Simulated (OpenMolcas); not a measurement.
# [C3CuFN3]2− ([Cu(CN)3F]2-), step by step, part 2 of 2

OpenMolcas 26.06. Earlier steps stand in the parts before.

**4. The excited states at MC-PDFT[ftrevPBE](9,5)/ANO-R1 (sfX2C, RICD fitting, 5 states averaged) (run 6)**

File step6.inp:

```
>>> EXPORT MOLCAS_PRINT=2
&GATEWAY
Coord
8
angstrom
Cu       0.009840      -0.270640      -0.194900
C        1.774250      -0.624510       0.303030
N        2.882460      -0.831470       0.586980
C       -0.052180       1.529600      -0.004020
N       -0.100430       2.676870       0.141420
C       -1.701920      -0.714300       0.401290
N       -2.785580      -0.961340       0.741880
F       -0.026450      -0.804210      -1.975680
Basis=ANO-R1
Group=NoSym
RICD
&SEWARD
&RASSCF
FileOrb=$CurrDir/step2.RasOrb
Spin=2
Nactel=9 0 0
Inactive=35
Ras2=5
CIRoot=5 5 1
OrbListing=NoCore
OrbAppear=Compact
&MCPDFT
KSDFT=FT:revPBE
```

Launch:

```bash
$ export MOLCAS_MEM=1860
$ pymolcas step6.inp > step6.log
```

Standard output:

```text
--- Start Module: gateway ---

                                              &GATEWAY

                       available to each process: 1.9 GB of memory, 1 thread

++    Symmetry information:
      ---------------------

                    Character Table for C1

                             E
                    a        1  x, y, xy, Rz, z, xz, Ry, yz, Rx, I
--

++    Basis set information:
      ----------------------

      Basis set label: CU.ANO-R...5S3P2D1F.

      Electronic valence basis set:
      ------------------
      Associated Effective Charge  29.000000 au
      Associated Actual Charge     29.000000 au
      Nuclear Model: Finite nucleus - Gaussian distribution
        Gaussian exponent, Xi/bohr**(-2):  2.76660E+08

      Shell  nPrim  nBasis  Cartesian Spherical Contaminant
         s      21       5        X
         p      13       3        X
         d       9       2                 X
         f       5       1                 X

      Basis set label: C.ANO-R...3S2P1D.

      Electronic valence basis set:
      ------------------
      Associated Effective Charge   6.000000 au
      Associated Actual Charge      6.000000 au
      Nuclear Model: Finite nucleus - Gaussian distribution
        Gaussian exponent, Xi/bohr**(-2):  6.80775E+08

      Shell  nPrim  nBasis  Cartesian Spherical Contaminant
         s      12       3        X
         p       7       2        X
         d       3       1                 X

      Basis set label: N.ANO-R...3S2P1D.

      Electronic valence basis set:
      ------------------
      Associated Effective Charge   7.000000 au
      Associated Actual Charge      7.000000 au
      Nuclear Model: Finite nucleus - Gaussian distribution
        Gaussian exponent, Xi/bohr**(-2):  6.28656E+08

      Shell  nPrim  nBasis  Cartesian Spherical Contaminant
         s      13       3        X
         p       8       2        X
         d       4       1                 X

      Basis set label: C.ANO-R...3S2P1D.

      Electronic valence basis set:
      ------------------
      Associated Effective Charge   6.000000 au
      Associated Actual Charge      6.000000 au
      Nuclear Model: Finite nucleus - Gaussian distribution
        Gaussian exponent, Xi/bohr**(-2):  6.80775E+08

      Shell  nPrim  nBasis  Cartesian Spherical Contaminant
         s      12       3        X
         p       7       2        X
         d       3       1                 X

      Basis set label: N.ANO-R...3S2P1D.

      Electronic valence basis set:
      ------------------
      Associated Effective Charge   7.000000 au
      Associated Actual Charge      7.000000 au
      Nuclear Model: Finite nucleus - Gaussian distribution
        Gaussian exponent, Xi/bohr**(-2):  6.28656E+08

      Shell  nPrim  nBasis  Cartesian Spherical Contaminant
         s      13       3        X
         p       8       2        X
         d       4       1                 X

      Basis set label: C.ANO-R...3S2P1D.

      Electronic valence basis set:
      ------------------
      Associated Effective Charge   6.000000 au
      Associated Actual Charge      6.000000 au
      Nuclear Model: Finite nucleus - Gaussian distribution
        Gaussian exponent, Xi/bohr**(-2):  6.80775E+08

      Shell  nPrim  nBasis  Cartesian Spherical Contaminant
         s      12       3        X
         p       7       2        X
         d       3       1                 X

      Basis set label: N.ANO-R...3S2P1D.

      Electronic valence basis set:
      ------------------
      Associated Effective Charge   7.000000 au
      Associated Actual Charge      7.000000 au
      Nuclear Model: Finite nucleus - Gaussian distribution
        Gaussian exponent, Xi/bohr**(-2):  6.28656E+08

      Shell  nPrim  nBasis  Cartesian Spherical Contaminant
         s      13       3        X
         p       8       2        X
         d       4       1                 X

      Basis set label: F.ANO-R...3S2P1D.

      Electronic valence basis set:
      ------------------
      Associated Effective Charge   9.000000 au
      Associated Actual Charge      9.000000 au
      Nuclear Model: Finite nucleus - Gaussian distribution
        Gaussian exponent, Xi/bohr**(-2):  5.35469E+08

      Shell  nPrim  nBasis  Cartesian Spherical Contaminant
         s      13       3        X
         p       8       2        X
         d       4       1                 X
--

++    Molecular structure info:
      -------------------------

                    ************************************************
                    **** Cartesian Coordinates / bohr, angstrom ****
                    ************************************************

     Center  Label                x              y              z                     x              y              z
        1      CU1              0.018595      -0.511435      -0.368308              0.009840      -0.270640      -0.194900
        2      C2               3.352847      -1.180153       0.572644              1.774250      -0.624510       0.303030
        3      N3               5.447060      -1.571251       1.109231              2.882460      -0.831470       0.586980
[... 4 lines of this table left out ...]
        8      F8              -0.049983      -1.519737      -3.733494             -0.026450      -0.804210      -1.975680

                    ***************************************
                    *    InterNuclear Distances / bohr    *
                    ***************************************

[... 91 lines left out ...]
      Nuclear repulsion energy =  510.67873069
[... 67 lines left out ...]
                                         RASSCF iterations: Energy and convergence statistics
[... 17 lines left out ...]
      Note: transformation to natural orbitals
[... 3 lines left out ...]
      energy=   -2029.878276
[... 7 lines left out ...]
      printout of CI-coefficients larger than  0.05 for root  2
[... 1 line left out ...]
      conf/sym  11111     Coeff  Weight
[... 7 lines left out ...]
      energy=   -2029.850442
[... 7 lines left out ...]
      printout of CI-coefficients larger than  0.05 for root  4
[... 1 line left out ...]
      conf/sym  11111     Coeff  Weight
[... 7 lines left out ...]
      energy=   -2029.833192
[... 7 lines left out ...]
      Natural orbitals and occupation numbers for root  1
[... 5 lines left out ...]
      Natural orbitals and occupation numbers for root  3
[... 5 lines left out ...]
      Natural orbitals and occupation numbers for root  5
[... 6 lines left out ...]
++    Final optimization conditions:
[... 13 lines left out ...]
      Final state energy(ies):
[... 3 lines left out ...]
::    RASSCF root number  2 Total energy:  -2029.85890029
[... 1 line left out ...]
::    RASSCF root number  4 Total energy:  -2029.83480916
[... 76 lines left out ...]
      Von Neumann Entropy (Root   1) =  0.50000
[... 114 lines left out ...]
      Von Neumann Entropy (Root   2) =  0.50000
[... 114 lines left out ...]
      Von Neumann Entropy (Root   3) =  0.50000
[... 114 lines left out ...]
      Von Neumann Entropy (Root   4) =  0.50000
[... 113 lines left out ...]
      Von Neumann Entropy (Root   5) =  0.50000
[... 115 lines left out ...]
      Natural orbitals for root   1 are written to the RASORB.1 file
[... 1 line left out ...]
      Natural orbitals for root   3 are written to the RASORB.3 file
[... 1 line left out ...]
      Natural orbitals for root   5 are written to the RASORB.5 file
[... 1 line left out ...]
      Spin density orbitals for root   2 are written to the SPDORB.2 file
[... 1 line left out ...]
      Spin density orbitals for root   4 are written to the SPDORB.4 file
[... 14 lines left out ...]
 ###    WARNING: Deprecation warning: KSDF should be replaced                ###
[... 75 lines left out ...]
++    MC-PDFT RESULTS, STATE 0001
[... 31 lines left out ...]
++    MC-PDFT RESULTS, STATE 0002
[... 17 lines left out ...]
      Exchange energy scaling factor                                          1.000000
      Correlation energy scaling factor                                       1.000000

      Integrated alpha exchange energy                                      -66.338589
      Integrated beta  exchange energy                                      -46.902279
      Integrated  correlation   energy                                       -2.997411

      Nuclear Repulsion energy                                            510.67873069
      CASSCF contribution energy                                        -1917.30604750
      On-top energy                                                      -116.23827909

      Total MCPDFT energy for state   2                                 -2033.54432659
--

++    MC-PDFT RESULTS, STATE 0003
      ---------------------------

      MCSCF reference energy                                            -2029.85044231

      Integrated total density:                                                 79.000
      Integrated alpha density before functional transformation:                40.000
      Integrated  beta density before functional transformation:                39.000
      Integrated alpha density  after functional transformation:                44.827
      Integrated  beta density  after functional transformation:                34.173
      Integrated alpha tau     before functional transformation:                 0.000
      Integrated  beta tau     before functional transformation:                 0.000
      Integrated alpha tau      after functional transformation:                 0.000
      Integrated  beta tau      after functional transformation:                 0.000
      NOTE:
      Densities after transformation are intermediate quantities
      and should not be interpreted as real spin densities

      Exchange energy scaling factor                                          1.000000
      Correlation energy scaling factor                                       1.000000

      Integrated alpha exchange energy                                      -66.340163
      Integrated beta  exchange energy                                      -46.902182
      Integrated  correlation   energy                                       -2.997223

      Nuclear Repulsion energy                                            510.67873069
      CASSCF contribution energy                                        -1917.29334915
      On-top energy                                                      -116.23956762

      Total MCPDFT energy for state   3                                 -2033.53291676
--

++    MC-PDFT RESULTS, STATE 0004
      ---------------------------

      MCSCF reference energy                                            -2029.83480916

      Integrated total density:                                                 79.000
      Integrated alpha density before functional transformation:                40.000
      Integrated  beta density before functional transformation:                39.000
      Integrated alpha density  after functional transformation:                44.837
      Integrated  beta density  after functional transformation:                34.163
      Integrated alpha tau     before functional transformation:                 0.000
      Integrated  beta tau     before functional transformation:                 0.000
      Integrated alpha tau      after functional transformation:                 0.000
      Integrated  beta tau      after functional transformation:                 0.000
      NOTE:
      Densities after transformation are intermediate quantities
      and should not be interpreted as real spin densities

      Exchange energy scaling factor                                          1.000000
      Correlation energy scaling factor                                       1.000000

      Integrated alpha exchange energy                                      -66.346318
      Integrated beta  exchange energy                                      -46.901362
      Integrated  correlation   energy                                       -2.996844

      Nuclear Repulsion energy                                            510.67873069
      CASSCF contribution energy                                        -1917.26919208
      On-top energy                                                      -116.24452458

      Total MCPDFT energy for state   4                                 -2033.51371667
--

++    MC-PDFT RESULTS, STATE 0005
      ---------------------------

      MCSCF reference energy                                            -2029.83319221

      Integrated total density:                                                 79.000
      Integrated alpha density before functional transformation:                40.000
      Integrated  beta density before functional transformation:                39.000
      Integrated alpha density  after functional transformation:                44.830
      Integrated  beta density  after functional transformation:                34.170
      Integrated alpha tau     before functional transformation:                 0.000
      Integrated  beta tau     before functional transformation:                 0.000
      Integrated alpha tau      after functional transformation:                 0.000
      Integrated  beta tau      after functional transformation:                 0.000
      NOTE:
      Densities after transformation are intermediate quantities
      and should not be interpreted as real spin densities

      Exchange energy scaling factor                                          1.000000
      Correlation energy scaling factor                                       1.000000

      Integrated alpha exchange energy                                      -66.346162
      Integrated beta  exchange energy                                      -46.904606
      Integrated  correlation   energy                                       -2.996515

      Nuclear Repulsion energy                                            510.67873069
      CASSCF contribution energy                                        -1917.26184629
      On-top energy                                                      -116.24728252

      Total MCPDFT energy for state   5                                 -2033.50912881
--

::    MCPDFT root number  1 Total energy:  -2033.56975756
::    MCPDFT root number  2 Total energy:  -2033.54432659
::    MCPDFT root number  3 Total energy:  -2033.53291676
::    MCPDFT root number  4 Total energy:  -2033.51371667
::    MCPDFT root number  5 Total energy:  -2033.50912881

--- Stop Module: mcpdft /rc=_RC_ALL_IS_WELL_ ---
--- Module mcpdft spent 11 seconds ---

.##################.
.# Happy landing! #.
.##################.

    Timing: Wall=31.21 User=29.69 System=1.50
```

It took 32 s on 1 thread of Arm Neoverse V1, shared host; peak memory 0.12 GiB.

The roots found:

```tsv
excited state	energy (eV)
1	0.692
2	1.002
3	1.525
4	1.650
```

Runs 7 to 8 aren't shown in full; the table further down has their settings and results.

**5. The vertical excitations at CASPT2(9,5)/ANO-R1 (sfX2C, RICD fitting, casscf thresholds set, ipea shift 0.25 Eh, pt2 variant MS, real shift 0.3 Eh) (run 9)**

File step9.inp:

```
* C3CuFN3 CASPT2

&GATEWAY
  Coord
  8
  angstrom
  Cu       0.009840      -0.270640      -0.194900
  C        1.774250      -0.624510       0.303030
  N        2.882460      -0.831470       0.586980
  C       -0.052180       1.529600      -0.004020
  N       -0.100430       2.676870       0.141420
  C       -1.701920      -0.714300       0.401290
  N       -2.785580      -0.961340       0.741880
  F       -0.026450      -0.804210      -1.975680
  Basis
  ANO-R1
  Group
  NoSym
  RICD

&SEWARD

&RASSCF
  FileOrb
  $CurrDir/step2.RasOrb
  Spin
  2
  Nactel
  9 0 0
  Inactive
  35
  Ras2
  5
  CIRoot
  5 5 1
  Thrs
  1e-06 0.01 0.001
  OrbListing
  NoCore
  OrbAppear
  Compact

&CASPT2
  Multistate
  all
  Shift
  0.3
```

Launch:

```bash
$ export MOLCAS_MEM=1860
$ pymolcas step9.inp > step9.log
```

Standard output (excerpt; [...] marks lines left out):

```text
--- Start Module: gateway ---
[...]
--- Stop Module: gateway /rc=_RC_ALL_IS_WELL_ ---
[...]
      Basis functions          129
[...]
--- Start Module: rasscf ---
[...]
      Number of active orbitals                  5
[...]
      Spin quantum number                      0.5
[...]
      Active orbitals                            5
[...]
      Number of CSFs                             5
[...]
      Number of root(s) required                 5
[...]
      Convergence after  4 iterations
[...]
      printout of CI-coefficients larger than  0.05 for root  1
      energy=   -2029.878276
      conf/sym  11111     Coeff  Weight
             1  2222u   0.41219 0.16990
             2  222u2   0.77079 0.59411
             3  22u22   0.28121 0.07908
             4  2u222  -0.11931 0.01424
             5  u2222   0.37773 0.14268
[...]
      Natural orbitals and occupation numbers for root  1
      sym 1:   2.000000   2.000000   2.000000   1.000000   2.000000
      Natural orbitals and occupation numbers for root  2
      sym 1:   1.000000   2.000000   2.000000   2.000000   2.000000
      Natural orbitals and occupation numbers for root  3
      sym 1:   2.000000   2.000000   1.000000   2.000000   2.000000
      Natural orbitals and occupation numbers for root  4
      sym 1:   2.000000   1.000000   2.000000   2.000000   2.000000
      Natural orbitals and occupation numbers for root  5
      sym 1:   2.000000   2.000000   2.000000   2.000000   1.000000
      ************************************************************************************************************************
      *                                                    Final results                                                     *
[...]
::    RASSCF root number  1 Total energy:  -2029.87827635
::    RASSCF root number  2 Total energy:  -2029.85890029
[...]
      Total electronic charge=   79.000000
      Total            charge=   -2.000000
[...]
      Dipole Moment (debye):
      Origin of the operator (angstrom)=    0.0019   -0.1103   -0.1301
                   X=  1.1919E-01               Y= -1.4178E+00               Z=  3.9185E-01           Total=  1.4758E+00
      Center of Charge (angstrom)
[...]
--- Stop Module: rasscf /rc=_RC_ALL_IS_WELL_ ---
[...]
::    MS-CASPT2 Root  2     Total energy:  -2031.48720062
::    MS-CASPT2 Root  3     Total energy:  -2031.47603099
::    MS-CASPT2 Root  4     Total energy:  -2031.45274114
::    MS-CASPT2 Root  5     Total energy:  -2031.45026555
[...]
```

It took 50 s on 1 thread of Arm Neoverse V1, shared host; peak memory 0.19 GiB.

The roots found:

```tsv
excited state	energy (eV)
1	0.778
2	1.082
3	1.716
4	1.783
```

**6. Overview of the runs**

```tsv
run	level	integral approximation	task	energy (Eh)	wall time
1	ROHF/ANO-R0 (sfX2C)	none	energy	-2029.039804	12 s
2	CASSCF(9,5)/ANO-R1 (sfX2C, RICD fitting, 5 states averaged)	RICD	excited	-2029.878276	40 s
3	CASSCF(9,5)/ANO-R1 (sfX2C, RICD fitting, multiplet size 2, 5 states averaged)	RICD	magnetism	-2029.878276	21 s
4	CASPT2[IPEA 0](9,5)/ANO-R1 (sfX2C, RICD fitting, ipea shift 0 Eh, multiplet size 2, pt2 variant XMS, 5 states averaged)	RICD	magnetism	-2031.543189	53 s
5	PC-NEVPT2(9,5)/ANO-R1 (sfX2C, RICD fitting, pt2 variant QD-PC-NEVPT2, 5 states averaged)	RICD	excited	-2031.484782	35 s
6	MC-PDFT[ftrevPBE](9,5)/ANO-R1 (sfX2C, RICD fitting, 5 states averaged)	RICD	excited	-2033.569758	32 s
7	CASPT2[IPEA 0](9,5)/ANO-R1 (sfX2C, RICD fitting, ipea shift 0 Eh, pt2 variant SS)	RICD	energy	-2031.533513	31 s
8	SC-NEVPT2(9,5)/ANO-R1 (sfX2C, RICD fitting, pt2 variant SC-NEVPT2)	RICD	energy	-2031.485482	27 s
9	CASPT2(9,5)/ANO-R1 (sfX2C, RICD fitting, casscf thresholds set, ipea shift 0.25 Eh, pt2 variant MS, real shift 0.3 Eh)	RICD	excited	-2031.515786	50 s
```

**7. Summary of results**

What follows sums up all 2 parts.

| quantity | value |
| --- | --- |
| run 9, CASPT2(9,5)/ANO-R1: energy of the lowest of 5 roots | -2031.51579 Eh |
| run 9, CASPT2(9,5)/ANO-R1: lowest excitation energy within this active space | 0.78 eV |

What this shows: In run 1 the basis is minimal, so the values are rough. All runs together took 5 min, the longest 53 s.

A small anion of this charge may not be bound in the gas phase; the finite basis can hold electrons that would leave.
